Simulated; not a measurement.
**ClO: a strain scan**

Method: DFT PBEsol, scalar-relativistic, plane waves, PAW.

## Step 1: The starting structure

The structure is cubic, space group Pm-3m (No. 221). Conventional cell: a = 3.185 Å, b = 3.185 Å, c = 3.185 Å, α = 90.00°, β = 90.00°, γ = 90.00°. Around Cl (site symmetry m-3m) lie 8 O at 2.76 Å. Around O (site symmetry m-3m) lie 8 Cl at 2.76 Å.

As a file:

```
Cl O
1.0
     3.18522    0.00000    0.00000
     0.00000    3.18522    0.00000
     0.00000    0.00000    3.18522
Cl O
1 1
Direct
  0.00000 0.00000 0.00000
  0.50000 0.50000 0.50000
```

Source of the structure: the Materials Project (structure only). Such an entry need not be the stable form.

## Step 2: Quick check of gap, pressure and forces

Contents of input.yaml:

```yaml
crystal:
  lattice:
    - [3.18521679, 0.0, 0.0]
    - [0.0, 3.18521679, 0.0]
    - [0.0, 0.0, 3.18521679]
  atoms:
    - { symbol: Cl, position: [0.0, 0.0, 0.0], spin: 1.0 }
    - { symbol: O, position: [0.5, 0.5, 0.5], spin: 1.0 }
basis:
  ecutwfc: 420
kpoints:
  mp_grid: { grid: [6, 6, 6] }
hamiltonian:
  xc: pbesol
scf:
  occupations: { method: gaussian, width: 0.1 }
  lower_state_search: "off"
output:
  forces: true
  stress: true
  eigenvalues: true
  populations: true
magnetization:
  spin_polarized: true
```

What time and memory should one allow on 1 thread of an Arm CPU, shared host?

About 2.9 s, with a peak of 0.26 GiB.
